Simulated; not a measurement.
**CoRu5: one candidate of a structure search**

The task: take a trial cell of CoRu5 to zero force and stress.

Method: DFT PBE, scalar-relativistic, plane waves, PAW.

## Step 1: Starting point

It takes space group P4/mmm (No. 123, tetragonal). Conventional cell: a = 2.632 Å, b = 2.632 Å, c = 11.165 Å, α = 90.00°, β = 90.00°, γ = 90.00°. Co (site symmetry 4/mmm) is surrounded by 4 Co at 2.63 Å and 8 Ru at 2.63 Å. Ru (site symmetry 4mm) is surrounded by 8 Ru at 2.63 Å and 4 Co at 2.63 Å. Ru (site symmetry 4mm) is surrounded by 12 Ru at 2.63 Å. Around Ru (site symmetry 4/mmm) lie 12 Ru at 2.63 Å.

As a file:

```cif
data_structure
_symmetry_space_group_name_H-M 'P4/mmm'
_symmetry_Int_Tables_number 123
_cell_length_a 2.6315
_cell_length_b 2.6315
_cell_length_c 11.1647
_cell_angle_alpha 90.000
_cell_angle_beta 90.000
_cell_angle_gamma 90.000
_cell_volume 77.32
loop_
_atom_site_label
_atom_site_type_symbol
_atom_site_symmetry_multiplicity
_atom_site_Wyckoff_symbol
_atom_site_fract_x
_atom_site_fract_y
_atom_site_fract_z
_atom_site_occupancy
Co1 Co 1 d 0.50000 0.50000 0.50000 1
Ru1 Ru 2 g 0.00000 0.00000 0.66667 1
Ru2 Ru 2 h 0.50000 0.50000 0.16667 1
Ru3 Ru 1 a 0.00000 0.00000 0.00000 1
```


## Step 2: Probe: one point on a coarse mesh

Input file input.yaml:

```yaml
crystal:
  lattice:
    - [2.63154088, 0.0, 0.0]
    - [0.0, 2.63154088, 0.0]
    - [0.0, 0.0, 11.1646824]
  atoms:
    - { symbol: Co, position: [0.5, 0.5, 0.5], spin: 3.0 }
    - { symbol: Ru, position: [0.0, 0.0, 0.66666667] }
    - { symbol: Ru, position: [0.0, 0.0, 0.33333333] }
    - { symbol: Ru, position: [0.5, 0.5, 0.16666667] }
    - { symbol: Ru, position: [0.0, 0.0, 0.0] }
    - { symbol: Ru, position: [0.5, 0.5, 0.83333333] }
basis:
  ecutwfc: 420
kpoints:
  mp_grid: { grid: [6, 6, 2] }
hamiltonian:
  xc: pbe
scf:
  occupations: { method: gaussian, width: 0.1 }
  lower_state_search: "off"
output:
  forces: true
  stress: true
  eigenvalues: true
  populations: true
magnetization:
  spin_polarized: true
```

Run with:

```sh
$ dft run input.yaml --threads 1 --pin off --max-ram 2560MiB --backend cpu --events-out ev --progress --plain --runs-dir out
```

Output, cut to the lines that bear on the results:

```text
[...]
SCF converged after 24 iterations
an eigenvalue changed by more than its tolerance at an iteration that met the thresholds in force, so the SCF went on 1 time: the last check found none over its tolerance
Magnetization: 0.9411 μB (48.9706 up, 48.0294 down)
Absolute magnetization: 1.2803 μB (∫|ρ↑−ρ↓|, with the PAW one-centre terms)
Spin contamination: 0.1655 ħ² per cell (⟨S²⟩ above its minimum at these occupations)
Per-site moments (μB) at R_I (Å): [(0.9861423212571859, 1.085510613), (0.03081176582911008, 1.0855105909346325), (0.030811765829110188, 1.0855105909346323), (-0.03579708255556552, 1.0855105909346323), (0.03212593927841357, 1.085510613), (-0.03579708255556576, 1.0855105909346325)]
Free energy (F): -34518.374416 eV
[...]
E sigma→0 (E₀):  -34518.359953 eV
Entropy (-TS):   -0.028927 eV (-4.821 meV/atom)
Fermi energy:    23.377771 eV
[...]
--- Forces (eV/Å), atoms counted from 1 ---
  atom   1  Co     0.00000000    -0.00000000     0.00000000
  atom   2  Ru    -0.00000000     0.00000000    -1.00859964
  atom   3  Ru     0.00000000     0.00000000     1.00859964
  atom   4  Ru     0.00000000     0.00000000     0.55181278
  atom   5  Ru    -0.00000000     0.00000000     0.00000000
  atom   6  Ru    -0.00000000     0.00000000    -0.55181278
[...]
--- Stress (GPa, compression-positive) ---
       15.002120      -0.000000       0.000000
       -0.000000      15.002120       0.000000
        0.000000       0.000000      11.003109
  P = ⅓ Tr σ = 13.6691 GPa (136.691 kbar)
--- Band table (eV; the first three rows and the last of 40) ---
[...]
--- Löwdin populations: 6 sites ---
  site symbol       q [e]    m [muB]
     0     Co     16.6253     0.9770
     1     Ru     16.0081     0.0304
     2     Ru     16.0081     0.0304
     3     Ru     15.9029    -0.0505
     4     Ru     15.9249     0.0338
     5     Ru     15.9029    -0.0505
  spilling = 0.006472 (of n_electrons = 97.000000)
```

Run time: 47 s. Hardware: 1 thread of Intel Xeon at 2.50GHz (Skylake/Cascade Lake), shared host; peak memory 0.46 GiB.

Per atom:

```
atom  moment in the atom's sphere (μB)  Löwdin electrons
 Co1                              0.99             16.63
 Ru2                              0.03             16.01
 Ru3                              0.03             16.01
 Ru4                             -0.04             15.90
 Ru5                              0.03             15.93
 Ru6                             -0.04             15.90
```

The Löwdin counts miss 0.63 of the 97 electrons, which the atomic orbitals do not span, so they are no charges.

The probe gives pressure 13.7 GPa, largest force 1.01 eV/Å, gap on this mesh none (metal). A cheap, loose relaxation comes first.

## Step 3: Coarse relaxation

input.yaml, as its differences from that of step 2:

```diff
@@ -28 +28,6 @@
   spin_polarized: true
+relax:
+  adjacent_minimum: "off"
+  f_tol: 0.04
+  max_steps: 70
+  cell: { stress_tol: 0.4 }
```

Run with:

```sh
$ dft run input.yaml --threads 1 --pin off --max-ram 2560MiB --backend cpu --events-out ev --progress --plain --runs-dir out
```

Output:

```text
Warning: RAYON_NUM_THREADS=1 ignored (pool sized by the plan → 1); use --threads N
Engine: dft, x86_64-unknown-linux-gnu
Pseudopotentials: kind: paw
Pseudopotential: Co, paw, valence charge 17, recommended cutoff 420 eV (normal), Co.paw
Pseudopotential: Ru, paw, valence charge 16, recommended cutoff 420 eV (normal), Ru.paw
Functional definition: PBE
  parameter kappa = 0.804
  parameter beta = 0.06672455060314922
  exchange = pbe_x(kappa = kappa, mu = beta*pi^2/3)
  correlation = pbe_c(beta = beta)
Crystal: 6 atoms, lattice volume = 77.316 Å³
Basis set: ecut = 420 eV, 1513 PW (Γ), exchange–correlation on 36×36×150 points (8 copies of the dense FFT grid, shifted against one another)
Bands: 60, of which v1, the nominal top of the filled ones, is band 49 counted from 1 (48 counted from 0)
Symmetry: 16 space group operations
Space group: P4/mmm (ITA 123), of the structure as read, at distance tolerance 4.3e-5 Å
Magnetic group: BNS 123.339 (UNI 999), of the structure as read, at distance tolerance 4.3e-5 Å
k-points: 20 of 72
Non-local potential: Co, projectors of the file, l = 0: 3, l = 1: 2, l = 2: 3, l = 3: 1
Non-local potential: Ru, projectors of the file, l = 0: 3, l = 1: 2, l = 2: 2, l = 3: 1
PAW form: soft (Blöchl's): semilocal exchange-correlation on the pseudo side does not see the compensation charge
PAW one-centre angular grid: Co, 590 points (default); XC on 64 Gauss nodes
PAW one-centre angular grid: Ru, 590 points (default); XC on 64 Gauss nodes
Initial density: superposition of atomic densities (chi_scale 0.1, normalization cell)
Starting moments: Σ|m| = 3 μB on 1 of 6 sites
Initial wavefunctions: pseudopotential atomic-orbital guess
Functional: x = pbe(κ = 0.804, μ = 0.2195149727645171), c = pbe(β = 0.06672455060314922)
SCF iter   1: F=—  HF=-34523.497237 eV  |F-HF|=—  |Δ(HF+E_count)|=         —  Δρ=2.21e-1 (↑7.54e-2 ↓2.21e-1)  dr2=7.80e1  dr2_m=9.62e0  M=0.674 μB ∫|m|=0.797 μB  β_m=0.30  ethr=3.10e-3  ⟨swp⟩=5.9  Hψ=7476  notcnv=0
preconditioner: auto → Kerker (q_TF=auto, 2.833 Å⁻¹)  [metal: Δε(μ)=0.038 eV  Ē_g=6.248 eV  σ=0.100 eV  W_gap=0.21  n_scr=30 (ndim 8)  ℏωp=29.6 eV  f_vac=0.000  D(μ)=6.73/eV (n_scr^D=86)]
spin=Collinear: Kerker preconditioning applied to the charge; magnetization (m = ρ↑ − ρ↓) channel mixes plain (no charge-response kernel on spin).
SCF iter   2: F=—  HF=-34521.871781 eV  |F-HF|=—  |Δ(HF+E_count)|=    1.63e0  Δρ=1.65e-1 (↑1.65e-1 ↓1.34e-1)  dr2=7.13e1  dr2_m=2.07e-1  M=2.458 μB ∫|m|=2.933 μB  β_m=0.30  ethr=3.10e-3  ⟨swp⟩=3.0  Hψ=5304  notcnv=0  defer=133
SCF iter   3: F=—  HF=-34519.266548 eV  |F-HF|=—  |Δ(HF+E_count)|=    2.61e0  Δρ=1.13e-1 (↑5.23e-2 ↓1.13e-1)  dr2=1.56e1  dr2_m=3.76e0  M=1.397 μB ∫|m|=1.676 μB  β_m=0.30  ethr=3.10e-3  ⟨swp⟩=2.4  Hψ=5030  notcnv=0  defer=132
SCF iter   4: F=—  HF=-34518.153403 eV  |F-HF|=—  |Δ(HF+E_count)|=    1.11e0  Δρ=5.00e-2 (↑5.00e-2 ↓1.65e-2)  dr2=3.65e0  dr2_m=3.04e-1  M=2.188 μB ∫|m|=2.668 μB  β_m=0.30  ethr=3.10e-3  ⟨swp⟩=2.2  Hψ=4108  notcnv=0  defer=127
SCF iter   5: F=—  HF=-34518.092861 eV  |F-HF|=—  |Δ(HF+E_count)|=   6.05e-2  Δρ=5.13e-2 (↑3.77e-2 ↓5.13e-2)  dr2=2.58e-1  dr2_m=1.37e0  M=1.790 μB ∫|m|=2.278 μB  β_m=0.30  ethr=3.10e-3  ⟨swp⟩=2.0  Hψ=2789  notcnv=0  defer=129
SCF iter   6: F=—  HF=-34518.188418 eV  |F-HF|=—  |Δ(HF+E_count)|=   9.56e-2  Δρ=4.33e-2 (↑2.91e-2 ↓4.33e-2)  dr2=2.89e-1  dr2_m=9.16e-1  M=1.715 μB ∫|m|=2.194 μB  β_m=0.30  ethr=2.66e-4  ⟨swp⟩=1.9  Hψ=2709  notcnv=0  defer=129
Mixer restart at iter 6: flushing history
spin-set hold released at iteration 6 (the charge has settled, or the pull on large starting moments outlasts its swing): the magnetisation degrees of freedom join the quasi-Newton model from the next iteration; the mixer history was flushed
SCF iter   7: F=—  HF=-34518.252040 eV  |F-HF|=—  |Δ(HF+E_count)|=   6.36e-2  Δρ=3.03e-2 (↑3.03e-2 ↓1.19e-2)  dr2=3.02e-1  dr2_m=3.03e-1  M=1.772 μB ∫|m|=2.281 μB  β_m=0.44  ethr=2.66e-4  ⟨swp⟩=2.0  Hψ=3086  notcnv=0  defer=129
SCF iter   8: F=—  HF=-34518.391750 eV  |F-HF|=—  |Δ(HF+E_count)|=   1.40e-1  Δρ=6.98e-2 (↑9.57e-3 ↓6.98e-2)  dr2=4.55e0  dr2_m=1.06e0  M=1.422 μB ∫|m|=1.825 μB  β_m=0.31  ethr=2.66e-4  ⟨swp⟩=2.1  Hψ=4148  notcnv=0  defer=128  recentre
SCF iter   9: F=—  HF=-34518.319180 eV  |F-HF|=—  |Δ(HF+E_count)|=   7.26e-2  Δρ=2.43e-2 (↑1.51e-2 ↓2.43e-2)  dr2=1.51e-1  dr2_m=2.67e-1  M=1.501 μB ∫|m|=1.958 μB  β_m=0.46  ethr=2.66e-4  ⟨swp⟩=2.0  Hψ=3321  notcnv=0  defer=126
SCF iter  10: F=—  HF=-34518.363314 eV  |F-HF|=—  |Δ(HF+E_count)|=   4.41e-2  Δρ=8.16e-3 (↑6.32e-3 ↓8.16e-3)  dr2=6.67e-2  dr2_m=3.43e-2  M=1.240 μB ∫|m|=1.690 μB  β_m=0.57  ethr=1.56e-4  ⟨swp⟩=1.8  Hψ=2881  notcnv=0  defer=127
SCF iter  11: F=—  HF=-34518.370187 eV  |F-HF|=—  |Δ(HF+E_count)|=   6.87e-3  Δρ=2.99e-3 (↑2.99e-3 ↓2.88e-3)  dr2=7.86e-3  dr2_m=4.71e-3  M=1.100 μB ∫|m|=1.513 μB  β_m=0.78  ethr=6.87e-5  ⟨swp⟩=1.9  Hψ=2738  notcnv=0  defer=127
SCF iter  12: F=—  HF=-34518.377621 eV  |F-HF|=—  |Δ(HF+E_count)|=   7.43e-3  Δρ=7.36e-3 (↑5.54e-3 ↓7.36e-3)  dr2=1.76e-1  dr2_m=1.01e-3  M=1.013 μB ∫|m|=1.401 μB  β_m=0.72  ethr=8.10e-6  ⟨swp⟩=2.0  Hψ=3688  notcnv=0  defer=127  recentre
SCF iter  13: F=—  HF=-34518.375204 eV  |F-HF|=—  |Δ(HF+E_count)|=   2.42e-3  Δρ=3.48e-3 (↑3.43e-3 ↓3.48e-3)  dr2=4.90e-2  dr2_m=3.41e-4  M=1.000 μB ∫|m|=1.370 μB  β_m=0.59  ethr=8.10e-6  ⟨swp⟩=1.8  Hψ=2664  notcnv=0  defer=127
SCF iter  14: F=—  HF=-34518.374293 eV  |F-HF|=—  |Δ(HF+E_count)|=   9.11e-4  Δρ=1.38e-3 (↑6.79e-4 ↓1.38e-3)  dr2=2.75e-3  dr2_m=4.58e-4  M=0.908 μB ∫|m|=1.237 μB  β_m=0.48  ethr=8.10e-6  ⟨swp⟩=2.0  Hψ=3349  notcnv=0  defer=127
SCF iter  15: F=—  HF=-34518.374291 eV  |F-HF|=—  |Δ(HF+E_count)|=   2.39e-6  Δρ=1.13e-3 (↑1.13e-3 ↓4.83e-4)  dr2=1.67e-3  dr2_m=2.02e-4  M=0.909 μB ∫|m|=1.232 μB  β_m=0.74  ethr=2.84e-6  ⟨swp⟩=1.1  Hψ=2501  notcnv=0  defer=130
SCF iter  16: F=—  HF=-34518.374421 eV  |F-HF|=—  |Δ(HF+E_count)|=   1.30e-4  Δρ=7.58e-4 (↑7.58e-4 ↓3.94e-4)  dr2=1.08e-3  dr2_m=5.92e-5  M=0.923 μB ∫|m|=1.251 μB  β_m=0.87  ethr=1.72e-6  ⟨swp⟩=1.2  Hψ=2273  notcnv=0  defer=130
SCF iter  17: F=—  HF=-34518.374485 eV  |F-HF|=—  |Δ(HF+E_count)|=   6.39e-5  Δρ=4.75e-4 (↑4.75e-4 ↓4.68e-4)  dr2=1.22e-3  dr2_m=4.04e-6  M=0.938 μB ∫|m|=1.271 μB  β_m=0.68  ethr=1.11e-6  ⟨swp⟩=1.8  Hψ=2422  notcnv=0  defer=130
SCF iter  18: F=—  HF=-34518.374474 eV  |F-HF|=—  |Δ(HF+E_count)|=   1.05e-5  Δρ=2.89e-4 (↑2.04e-4 ↓2.89e-4)  dr2=2.28e-4  dr2_m=2.67e-6  M=0.942 μB ∫|m|=1.278 μB  β_m=0.52  ethr=1.11e-6  ⟨swp⟩=1.0  Hψ=2276  notcnv=0  defer=130
SCF iter  19: F=—  HF=-34518.374480 eV  |F-HF|=—  |Δ(HF+E_count)|=   5.46e-6  Δρ=2.78e-5 (↑2.78e-5 ↓2.35e-5)  dr2=9.48e-7  dr2_m=3.34e-7  M=0.942 μB ∫|m|=1.280 μB  β_m=0.68  ethr=2.35e-7  ⟨swp⟩=1.0  Hψ=2266  notcnv=0  defer=130
SCF iter  20: F=—  HF=-34518.374416 eV  |F-HF|=—  |Δ(HF+E_count)|=   6.37e-5  Δρ=3.58e-5 (↑2.67e-5 ↓3.58e-5)  dr2=2.42e-6  dr2_m=1.65e-7  M=0.942 μB ∫|m|=1.279 μB  β_m=0.68  ethr=9.77e-10  ⟨swp⟩=2.1  Hψ=3083  notcnv=0  defer=130
iter 21 did not close the SCF: its close was put off until two iterations running show no level that it waits for move by more than its bar (scf_convergence_deferred on its scf_iter line)
SCF iter  21: F=-34518.374416 eV  HF=-34518.374416 eV  |F-HF|=5.94e-8  |Δ(HF+E_count)|=   1.18e-7  Δρ=5.06e-6 (↑5.06e-6 ↓4.07e-6)  dr2=7.15e-8  dr2_m=6.03e-9  M=0.941 μB ∫|m|=1.279 μB  β_m=0.79  ethr=1.03e-10  ⟨swp⟩=8.7  Hψ=10316  notcnv=0
SCF iter  22: F=—  HF=-34518.374416 eV  |F-HF|=—  |Δ(HF+E_count)|=   2.36e-8  Δρ=1.85e-5 (↑1.22e-5 ↓1.85e-5)  dr2=1.28e-6  dr2_m=8.98e-9  M=0.941 μB ∫|m|=1.279 μB  β_m=0.52  ethr=7.37e-11  ⟨swp⟩=2.0  Hψ=3595  notcnv=0  recentre
SCF iter  23: F=—  HF=-34518.374416 eV  |F-HF|=—  |Δ(HF+E_count)|=   1.96e-8  Δρ=7.11e-6 (↑4.74e-6 ↓7.11e-6)  dr2=1.92e-7  dr2_m=1.74e-9  M=0.941 μB ∫|m|=1.279 μB  β_m=0.56  ethr=7.37e-11  ⟨swp⟩=1.9  Hψ=2378  notcnv=0
SCF iter  24: F=-34518.374416 eV  HF=-34518.374416 eV  |F-HF|=1.82e-8  |Δ(HF+E_count)|=   2.37e-9  Δρ=2.58e-6 (↑1.70e-6 ↓2.58e-6)  dr2=2.00e-8  dr2_m=3.46e-10  M=0.941 μB ∫|m|=1.279 μB  ethr=7.37e-11  ⟨swp⟩=2.4  Hψ=4538  notcnv=0
SCF 1 converged in 24 iterations: F = -34518.374416 eV  dr2 = 2.00e-8
relax step   1: F+E_penalty+E_count = -34518.37441614 eV  Δ(F+E_penalty+E_count) = +0.000e0 eV  max|allowed force component| = 1.009e0 eV/Å  Δτ_max = 0.0000 Å  P = +13.669 GPa  Ω = 77.316 Å³  (24 SCF iters, dr2 threshold 1.00e-7 eV, accepted)
[... 29 lines left out ...]
relax step   2: F+E_penalty+E_count = -34518.53318347 eV  Δ(F+E_penalty+E_count) = -1.588e-1 eV  max|allowed force component| = 3.006e-1 eV/Å  Δτ_max = 0.1232 Å  P = -8.873 GPa  Ω = 82.948 Å³  energy of the carried Pulay correction = -3.249e-3 eV  (21 SCF iters, dr2 threshold 6.00e-7 eV, accepted)
[... 25 lines left out ...]
relax step   3: F+E_penalty+E_count = -34518.63636658 eV  Δ(F+E_penalty+E_count) = -1.032e-1 eV  max|allowed force component| = 1.205e-1 eV/Å  Δτ_max = 0.0221 Å  P = -0.686 GPa  Ω = 80.421 Å³  energy of the carried Pulay correction = -1.820e-3 eV  (17 SCF iters, dr2 threshold 6.00e-7 eV, accepted)
[... 18 lines left out ...]
relax step   4: F+E_penalty+E_count = -34518.63959710 eV  Δ(F+E_penalty+E_count) = -3.231e-3 eV  max|allowed force component| = 8.316e-3 eV/Å  Δτ_max = 0.0120 Å  P = +0.167 GPa  Ω = 80.214 Å³  energy of the carried Pulay correction = -1.701e-3 eV  (13 SCF iters, dr2 threshold 6.00e-7 eV, accepted)
[... 18 lines left out ...]
relax step   5: F+E_penalty+E_count = -34518.64126844 eV  Δ(F+E_penalty+E_count) = -1.671e-3 eV  max|allowed force component| = 8.285e-3 eV/Å  Δτ_max = 0.0000 Å  P = +0.172 GPa  Ω = 80.214 Å³  stress off target by 1.98e-1 GPa  SCF on the basis re-selected at this cell (its energy is not comparable with the rows above)  (12 SCF iters)
basis re-selected at this cell: Δ(F+E_penalty+E_count) = -1.671e-3 eV, ΔP = +0.005 GPa vs the last step (what re-selecting the basis moved, of the pressure what is left beyond the Pulay correction that the steps carried, after the strain that the cell walked since its last selection, with what the two solves' SCF thresholds leave and, on support functions, any second-order correction that the steps lacked; it is no measure of the basis error at this ecutwfc). The dense FFT grid was sized anew with the basis: this SCF ran on 20×20×75 points, the steps before it on 18×18×75, so part of this shift can come from that change (see relax.cell in the input reference). This SCF's stress stands 1.98e-1 GPa from its target on what of the cell is left free (relax.cell.stress_tol is 4.00e-1 GPa) and its largest allowed force component is 8.28e-3 eV/Å (relax.f_tol is 4.00e-2 eV/Å): within both
SCF converged after 12 iterations
Magnetization: 1.5153 μB (49.2576 up, 47.7424 down)
Absolute magnetization: 1.6837 μB (∫|ρ↑−ρ↓|, with the PAW one-centre terms)
Spin contamination: 0.1512 ħ² per cell (⟨S²⟩ above its minimum at these occupations)
Per-site moments (μB) at R_I (Å): [(1.2242522822352342, 1.0660106005357992), (0.14905993675942247, 1.0660106005357997), (0.14905993675942247, 1.0660106005357992), (-0.009503989970356206, 1.1016345298890697), (0.04741026901722834, 1.1111565751864063), (-0.009503989970356232, 1.1016345298890695)]
Free energy (F): -34518.641268 eV
Harris-Foulkes:  -34518.641268 eV  (|F-HF|=3.78e-10)
Internal energy: -34518.601714 eV  (E = F + TS)
E sigma→0 (E₀):  -34518.621491 eV
Entropy (-TS):   -0.039554 eV (-6.592 meV/atom)
Fermi energy:    22.344206 eV
--- Per-component energies (eV) ---
  E_band       = -535.291543
  E_kinetic    = 3022.591802
  E_local      = -9508.938619  (includes V_loc(G=0)·N_el)
  E_nonlocal   = 2169.637708
  E_hartree    = 3388.991564
  E_xc         = -1110.985886
  E_vxc        = -1400.292906  (∫ρ·V_xc dr)
  E_paw        = -18818.403952  (= ΣΔE_a)
  E_vpaw       = -1596.270213  (= ΣTr[D̂ρ^β])
  E_aug_tail   = -0.000946  (compensation charges beyond the density's cutoff)
  E_ewald      = -13661.493386
  E_smearing   = -0.039554  (= −TS)
  E_closure    = -0.000000  (closes the sum)
  Σ components = -34518.641268   (vs F -34518.641268, Δ=0.00e0)
--- Forces (eV/Å), atoms counted from 1 ---
  atom   1  Co    -0.00000000    -0.00000000     0.00000000
  atom   2  Ru     0.00000000     0.00000000    -0.00660908
  atom   3  Ru    -0.00000000    -0.00000000     0.00660908
  atom   4  Ru    -0.00000000    -0.00000000     0.00828490
  atom   5  Ru     0.00000000     0.00000000     0.00000000
  atom   6  Ru     0.00000000     0.00000000    -0.00828490
  max |Σ_I F_I| component: 3.91e-28 eV/Å
--- Stress (GPa, compression-positive) ---
        0.158862      -0.000000      -0.000000
        0.000000       0.158862      -0.000000
       -0.000000      -0.000000       0.198459
  P = ⅓ Tr σ = 0.1721 GPa (1.721 kbar)
--- Band table (eV; the first three rows and the last of 40) ---
  k-point 0 ↑: bands = ["-73.4608", "-50.7345", "-50.7113", "-50.6347", "-50.5863", "-50.5262", "-36.7648", "-36.6668", "-36.6668", "-21.0220", "-20.8971", "-20.6206", "-20.5067", "-20.5067", "-20.4599", "-20.4599", "-20.3942", "-20.3472", "-20.3472", "-20.2561", "-20.2561", "-20.1856", "-20.1769", "-20.1769", "14.2776", "15.7146", "15.7954", "16.1420", "16.5480", "16.6423", "17.0755", "17.1989", "17.5091", "18.7858", "19.0743", "19.6992", "19.6992", "19.9925", "20.3685", "20.3685", "20.5011", "20.5011", "20.8984", "21.0139", "21.2909", "21.9254", "22.2014", "22.2014", "22.2326", "22.4032", "22.4474", "22.6865", "22.7838", "22.7838", "23.0352", "23.4196", "23.7968", "24.1935", "24.1935", "26.2294"]
[... 3 lines left out ...]
--- Relaxed structure (4 steps of the walk, 4 accepted, 1 SCFs on fresh bases) ---
  F+E_penalty+E_count = -34518.64126844 eV   max|allowed force component| = 8.285e-3 eV/Å   (the final SCF, on the basis selected at the relaxed cell)
  cell:  # Å, volume = 80.2142 Å³
    - [2.693712909542803, -3.5690255439449725e-34, -2.7511238567909162e-33]
    - [-3.5690255439449725e-34, 2.693712909542803, -5.353538315917459e-34]
    - [-9.65308427232791e-33, -2.2713139464300967e-33, 11.054746228832913]
  atoms:
    - { symbol: Co, position: [0.5, 0.5, 0.5] }
    - { symbol: Ru, position: [4.579333822164666e-32, -1.0430586228084327e-32, 0.6579899322811172] }
    - { symbol: Ru, position: [3.418414606543643e-33, -1.0576959021228035e-32, 0.34201006771888287] }
    - { symbol: Ru, position: [0.5, 0.5, 0.17267510898766278] }
    - { symbol: Ru, position: [-8.547561232954357e-33, -1.2809144116669557e-32, -1.5956434179965507e-34] }
    - { symbol: Ru, position: [0.5, 0.5, 0.8273248910123373] }
--- Löwdin populations: 6 sites ---
  site symbol       q [e]    m [muB]
     0     Co     16.6001     1.2076
     1     Ru     16.0143     0.1631
     2     Ru     16.0143     0.1631
     3     Ru     15.9050    -0.0181
     4     Ru     15.9244     0.0500
     5     Ru     15.9050    -0.0181
  spilling = 0.006565 (of n_electrons = 97.000000)
```

Run time: 3 min. Hardware: 1 thread of Intel Xeon at 2.50GHz (Skylake/Cascade Lake), shared host; peak memory 0.5 GiB.

Step by step:

```csv
step,E - E(step 1) (eV/cell),largest force component (eV/Å),pressure (GPa),volume (Å³)
1,0.0000,1.0086,13.67,77.32
2,-0.1588,0.3006,-8.87,82.95
3,-0.2620,0.1205,-0.69,80.42
4,-0.2652,0.0083,0.17,80.21
5,-0.2669,0.0083,0.17,80.21
```

Step 1 is the start. Step 5 repeats the geometry before it on a plane-wave basis chosen anew for that cell, so its energy need not be comparable with the rows above.

|  | before | after | change |
| --- | --- | --- | --- |
| a (Å) | 2.632 | 2.694 | +2.4 % |
| b (Å) | 2.632 | 2.694 | +2.4 % |
| c (Å) | 11.165 | 11.055 | -1.0 % |
| volume (Å³/atom) | 12.89 | 13.37 | +3.7 % |
| shortest distance (Å) | 2.632 | 2.584 | -1.8 % |
| space group (0.01 Å) | P4/mmm | P4/mmm | same |

Forces and stress were held to the start's 16 operations: a distortion of lower symmetry was not tested.

By site:

```csv
atom,moment in the atom's sphere (μB),Löwdin electrons
Co1,1.22,16.60
Ru2,0.15,16.01
Ru3,0.15,16.01
Ru4,-0.01,15.90
Ru5,0.05,15.92
Ru6,-0.01,15.90
```

The Löwdin counts miss 0.64 of the 97 electrons, which the atomic orbitals do not span, so they are no charges.

[end of part 1 of 2]
